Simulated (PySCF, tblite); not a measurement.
# CH4AsGeN2 radical: geometry, infrared bands and EPR parameters

Aim: predict the infrared bands and EPR parameters of CH4AsGeN2 radical (`N#[C][Ge]([NH2])[AsH2]`).

The runs use tblite 0.8.0 and PySCF 2.14.0, with density-fitted response routines of our own; the level of theory stands in each step. All values are computed, except where a source is named. Atoms are numbered from 0 throughout.

**1. The molecule as given**

9 atoms, charge 0, multiplicity 2; geometry from: force field or distance geometry start.

Bonds of the start (Å): N0–C1 1.17, C1–Ge2 1.87, Ge2–N3 1.87, Ge2–As4 2.41, N3–H5 1.04, N3–H6 1.04, As4–H7 1.57, As4–H8 1.56.

**2. Relaxing the molecule with GFN2-xTB**

Job settings and geometry (Å):

```
{"job": {"kind": "relax", "xc": "GFN2-xTB", "basis": "xTB"}, "charge": 0, "multiplicity": 2}
N      2.464200    -2.136200     0.249100
C      1.663900    -1.357400    -0.112700
Ge     0.389600    -0.103100    -0.676500
N      0.455600     1.415400     0.405500
As    -1.806800    -1.076500    -0.530700
H      1.388400     1.842300     0.258800
H     -0.251200     2.084500     0.042200
H     -2.491400     0.324000    -0.684800
H     -1.798700    -0.987000     1.024000
```

Run with:

```sh
$ OMP_NUM_THREADS=1 python probes_run.py task.json out
```

This one command runs all jobs of the session in turn.

Output:

```text
step      E/eV     max force
  0    -387.38848    3.908
  1    -387.24178   10.275
  2    -387.58659    1.136
  3    -387.64587    0.884
  4    -387.74796    0.789
  5    -387.76796    0.487
  6    -387.80442    0.680
  7    -387.81531    0.555
  8    -387.82864    0.382
  9    -387.83642    0.299
 10    -387.84466    0.338
 11    -387.84997    0.270
 12    -387.85549    0.263
 13    -387.86129    0.313
 14    -387.86698    0.352
 15    -387.87404    0.313
 16    -387.88231    0.369
 17    -387.89148    0.594
 18    -387.90088    0.471
 19    -387.90784    0.225
 20    -387.91049    0.237
 21    -387.91445    0.243
 22    -387.91972    0.194
 23    -387.92260    0.243
 24    -387.92381    0.090
 25    -387.92480    0.268
 26    -387.92585    0.153
 27    -387.92742    0.103
 28    -387.92782    0.101
 29    -387.92874    0.075
 30    -387.92951    0.092
 31    -387.93053    0.097
 32    -387.93118    0.092
 33    -387.93154    0.087
 34    -387.93175    0.046
 35    -387.93192    0.041
 36    -387.93212    0.071
 37    -387.93243    0.095
 38    -387.93284    0.114
 39    -387.93323    0.080
 40    -387.93352    0.067
 41    -387.93377    0.076
 42    -387.93407    0.073
 43    -387.93440    0.059
 44    -387.93466    0.041
 45    -387.93481    0.043
 46    -387.93495    0.059
 47    -387.93519    0.069
 48    -387.93551    0.082
 49    -387.93579    0.055
 50    -387.93591    0.019
 51    -387.93593    0.016
 52    -387.93596    0.013
 53    -387.93600    0.021
 54    -387.93605    0.028
 55    -387.93614    0.040
 56    -387.93630    0.053
 57    -387.93652    0.056
 58    -387.93672    0.040
 59    -387.93684    0.023
 60    -387.93692    0.024
 61    -387.93701    0.034
 62    -387.93718    0.053
 63    -387.93747    0.062
 64    -387.93784    0.071
 65    -387.93814    0.060
 66    -387.93832    0.058
 67    -387.93845    0.050
 68    -387.93869    0.076
 69    -387.93929    0.070
 70    -387.94028    0.119
 71    -387.94064    0.129
 72    -387.94126    0.077
 73    -387.94148    0.058
 74    -387.94162    0.035
 75    -387.94176    0.037
 76    -387.94193    0.071
 77    -387.94226    0.099
 78    -387.94294    0.168
 79    -387.94410    0.154
 80    -387.94633    0.256
 81    -387.93515    0.602
 82    -387.95190    0.137
 83    -387.95346    0.334
 84    -387.95696    0.127
 85    -387.96110    0.302
 86    -387.95962    1.149
 87    -387.96520    0.388
 88    -387.96474    0.742
 89    -387.97018    0.069
 90    -387.96760    0.450
 91    -387.97210    0.106
 92    -387.97291    0.079
 93    -387.97385    0.087
 94    -387.97434    0.061
 95    -387.97467    0.050
 96    -387.97601    0.113
 97    -387.97663    0.122
 98    -387.97730    0.068
 99    -387.97806    0.117
100    -387.97906    0.128
101    -387.98046    0.179
102    -387.98191    0.185
103    -387.98356    0.186
104    -387.98508    0.130
105    -387.98661    0.133
106    -387.98882    0.173
107    -387.99037    0.207
108    -387.99128    0.178
109    -387.99221    0.115
110    -387.99278    0.070
111    -387.99333    0.063
112    -387.99393    0.059
113    -387.99445    0.047
114    -387.99459    0.083
115    -387.99500    0.067
116    -387.99525    0.036
117    -387.99575    0.051
118    -387.99592    0.063
119    -387.99611    0.087
120    -387.99679    0.121
121    -387.99746    0.141
122    -387.99807    0.120
123    -387.99851    0.145
124    -387.99897    0.059
125    -387.99964    0.118
126    -388.00044    0.147
127    -388.00188    0.127
128    -388.00258    0.106
129    -388.00206    0.134
130    -388.00310    0.055
131    -388.00321    0.056
132    -388.00343    0.032
133    -388.00352    0.030
134    -388.00368    0.030
135    -388.00376    0.042
136    -388.00381    0.054
137    -388.00388    0.016
138    -388.00390    0.006
```

The steps of the relaxation: (not every step is listed) (the energy doesn't fall at every step)

```tsv
step	energy from step 0 (eV)	largest force (eV/Å)
0	0.0000	3.9081
1	0.1467	10.2747
2	-0.1981	1.1360
3	-0.2574	0.8842
4	-0.3595	0.7892
5	-0.3795	0.4865
6	-0.4159	0.6797
7	-0.4268	0.5551
8	-0.4402	0.3819
20	-0.5220	0.2375
32	-0.5427	0.0920
44	-0.5462	0.0406
56	-0.5478	0.0527
68	-0.5502	0.0757
80	-0.5578	0.2555
92	-0.5844	0.0787
104	-0.5966	0.1300
116	-0.6068	0.0363
128	-0.6141	0.1058
133	-0.6150	0.0302
134	-0.6152	0.0305
135	-0.6153	0.0418
136	-0.6153	0.0540
137	-0.6154	0.0164
138	-0.6154	0.0064
```

Distances of close pairs at the start and the end, largest changes first:

```tsv
bond	before (Å)	after (Å)	change (Å)
Ge2–As4	2.407	2.514	+0.107
C1–Ge2	1.875	1.978	+0.103
As4–H7	1.566	1.504	-0.063
As4–H8	1.557	1.508	-0.050
N3–H6	1.039	1.010	-0.029
N3–H5	1.036	1.009	-0.027
N0–C1	1.174	1.149	-0.025
Ge2–N3	1.866	1.845	-0.021
```

The next job starts from the end point, and lists it.

**3. Harmonic vibrations with GFN2-xTB**

Job settings and geometry (Å):

```
{"job": {"kind": "ir", "xc": "GFN2-xTB", "basis": "xTB"}, "charge": 0, "multiplicity": 2}
N      2.354255    -1.971521    -0.339098
C      1.546582    -1.161120    -0.442553
Ge     0.143849     0.194337    -0.768693
N      0.736601     1.339011     0.551374
As    -1.827574    -0.825433     0.411735
H      1.723472     1.457125     0.727988
H      0.267540     2.221256     0.696361
H     -2.228063    -1.567610    -0.833053
H     -2.703100     0.319948    -0.029241
```

Output:

```text
mode    cm-1     km/mol
  1      42.7      2.38
  2      65.7      2.27
  3     111.5      2.66
  4     119.3      0.02
  5     178.7      0.98
  6     232.7      3.24
  7     301.6      9.25
  8     310.8      3.73
  9     400.9     33.71
 10     469.8    192.20
 11     543.6      1.80
 12     550.3      2.64
 13     590.3     77.89
 14     675.7     67.18
 15    1011.9    143.56
 16    1482.7     30.33
 17    1877.0    707.73
 18    1908.9    556.01
 19    2293.7    121.78
 20    3429.1      6.11
 21    3460.3      0.46
```

Which atoms move in the most intense modes:

```tsv
cm⁻¹	km/mol	atoms
401	33.7	N0 37 %, C1 35 %, Ge2 26 %
470	192.2	N3 34 %, H6 29 %, H5 29 %
590	77.9	N3 54 %, H6 15 %, H5 15 %, Ge2 13 %
676	67.2	H6 43 %, H5 38 %, N3 14 %
1012	143.6	H7 49 %, H8 49 %
1877	707.7	H8 94 %
1909	556.0	H7 94 %
2294	121.8	C1 56 %, N0 44 %
```

**4. g tensor and hyperfine couplings: B3LYP/def2-TZVP-core+pcH-1**

Settings changed since step 3:

```diff
@@ -1,2 +1,2 @@
-{"job": {"kind": "ir", "xc": "GFN2-xTB", "basis": "xTB"}, "charge": 0, "multiplicity": 2}
+{"job": {"kind": "epr", "basis": "pcH-1"}, "charge": 0, "multiplicity": 2}
 N      2.354255    -1.971521    -0.339098
```

Method: UKS B3LYP, def2-TZVP-core on As Ge, pcH-1 on C H N, non-relativistic, mean-field spin-orbit, GIAO.

Output:

```text
UKS, coarse grid
  cycle   1  E = -4462.84343166  |g| = 1.92e+00
  cycle   2  E = -4462.41805760  |g| = 1.43e+00
  cycle   3  E = -4462.58388292  |g| = 1.05e+00
  cycle   4  E = -4462.97741893  |g| = 3.27e-01
  cycle   5  E = -4463.00579947  |g| = 1.39e-01
  cycle   6  E = -4463.01289869  |g| = 5.32e-02
  cycle   7  E = -4463.01405114  |g| = 8.23e-03
  cycle   8  E = -4463.01407409  |g| = 2.54e-03
  cycle   9  E = -4463.01407891  |g| = 1.04e-03
  cycle  10  E = -4463.01407939  |g| = 4.94e-04
UKS, final grid
  cycle   1  E = -4463.01405728  |g| = 5.86e-04
  cycle   2  E = -4463.01405695  |g| = 1.07e-03
  cycle   3  E = -4463.01405746  |g| = 1.50e-04
  cycle   4  E = -4463.01405747  |g| = 8.12e-05
  cycle   5  E = -4463.01405747  |g| = 4.32e-05
  cycle   6  E = -4463.01405748  |g| = 2.52e-05
E = -4463.01405748 Eh   <S^2> = 0.7567 (exact 0.7500)
g shifts (ppm)      1          2          3
  rmc          -205       -205       -205
  gc             10          4          7
  oz_so       -2975        644      24243
  total       -3169        444      24047
hyperfine (MHz)  atom isotope    a_iso     a_fc   dipolar eigenvalues
    0   14N       0.84       0.92     -2.25     -1.76      4.01
    1   13C      40.18      40.16     -4.27     -1.83      6.10
    2  73Ge    -216.79    -218.62    -38.50     16.95     21.55
    3   14N       6.04       5.69    -12.94    -12.74     25.67
    4  75As     -74.38     -65.31   -109.52   -101.72    211.23
    5    1H     -19.10     -19.27    -15.04     -3.50     18.54
    6    1H     -14.82     -15.04    -14.51     -4.06     18.57
    7    1H      -9.28      -9.45     -5.62      1.12      4.50
    8    1H      -3.58      -3.77     -5.36      0.58      4.78
```

It took 3.1 min on 1 thread of Arm Neoverse V2, shared host; peak memory 1.4 GiB.

Principal g values 1.99915, 2.00276, 2.02637; g(iso) = 2.00943, against 2.00232 for a free electron.

Hyperfine couplings; where a row names several nuclei, a(iso) is their mean (it holds for fast rotation or exchange) and the dipolar term the largest among them:

```tsv
nuclei	isotope	a(iso) (MHz)	a(iso) (G, at g = 2.0023)	largest dipolar term (MHz)
Ge2	73Ge	-216.8	-77.4	-38.5
As4	75As	-74.4	-26.5	211.2
C1	13C	40.2	14.3	6.1
H5, H6	1H	-17.0	-6.1	18.6
H7, H8	1H	-6.4	-2.3	-5.6
N3	14N	6.0	2.2	25.7
N0	14N	0.8	0.3	4.0
```

Mulliken spin populations:

```tsv
atom	value (e)
N0	0.03
C1	0.01
Ge2	0.42
N3	0.25
As4	0.32
H5	-0.01
H6	-0.01
H7	-0.01
H8	0.00
```

In first order the couplings over 0.8 MHz of 75As, 1H, 14N give 324 distinct lines over 101.2 G, if the averaged nuclei exchange fast; the same motion can average rows kept apart here too.

The fields below are evaluated on a grid from the run's orbitals.

ELF in a plane through or near 7 of the atoms.

Values, 10 rows by 14 columns:
```
0.00 0.00 0.00 0.00 0.00 0.00 0.00 0.00 0.00 0.00 0.00 0.00 0.00 0.00
0.00 0.00 0.00 0.00 0.00 0.00 0.00 0.00 0.00 0.00 0.00 0.00 0.00 0.00
0.00 0.00 0.00 0.00 0.03 0.78 0.94 0.21 0.00 0.00 0.02 0.00 0.00 0.00
0.00 0.00 0.01 0.47 0.57 0.74 0.92 0.13 0.01 0.36 0.98 0.93 0.12 0.00
0.00 0.00 0.03 0.87 0.97 0.65 0.84 0.22 0.30 0.66 1.00 0.98 0.26 0.00
0.00 0.00 0.00 0.01 0.03 0.18 0.14 0.18 0.79 0.21 0.48 0.32 0.06 0.00
0.00 0.00 0.04 0.30 0.66 0.20 0.87 0.21 0.23 0.60 1.00 0.99 0.37 0.00
0.00 0.00 0.16 0.75 0.57 0.69 0.59 0.17 0.00 0.06 0.62 0.41 0.01 0.00
0.00 0.00 0.06 0.68 0.89 0.75 0.24 0.03 0.00 0.00 0.00 0.00 0.00 0.00
0.00 0.00 0.00 0.01 0.06 0.04 0.00 0.00 0.00 0.00 0.00 0.00 0.00 0.00
```
The map spans 10.4 Å across and 10.2 Å up, centred on the molecule. Atoms in the plane (x, y in Å): N0 (-1.8, -2.5), C1 (-1.2, -1.6), N3 (-1.1, 1.2), H5 (-2.1, 1.1), H6 (-0.8, 2.2), H7 (2.6, -1.1), H8 (2.6, 1.0).

On the surface of density 0.002 e/bohr³ the electrostatic potential runs from -1.92 V near N0 to 1.97 V near H6.

The spin density lies nearest to Ge2 42 %; As4 24 %; N3 18 %.

**5. Summary of results**

```
                                                                  quantity                    value
                                 strongest single infrared mode (GFN2-xTB)    1877 cm⁻¹, 708 km/mol
                                              zero-point energy (GFN2-xTB)            28.7 kcal/mol
                                                            g(iso) (B3LYP)                  2.00943
                                                                      ⟨S²⟩       0.757 (exact 0.75)
                                        largest a(iso) (averaged by class)  73Ge on Ge2, -216.8 MHz
potential on the surface of density 0.002 e/bohr³, 1st and 99th percentile       -1.92 V and 1.97 V
```

What this shows: The optimisation took 138 steps and gained 0.615 eV; among the close pairs (by a distance rule), Ge2–As4 changed most, from 2.407 to 2.514 Å. All 21 modes are real, so the xTB geometry is a minimum. The strongest single mode, at 1877 cm⁻¹, moves mainly H8. GFN2-xTB is a fitted tight-binding method: band positions and strengths are rough. Its intensities can rank the bands wrongly. The largest spin populations lie on Ge2 (0.42 e), As4 (0.32 e). The isotropic g lies 7.1 ppt above the free-electron value. The hyperfine terms hold no scalar relativity, which the heavier nuclei need. The conformer search found further structures of the same energy, which may be mirror or relabelled copies of this one.
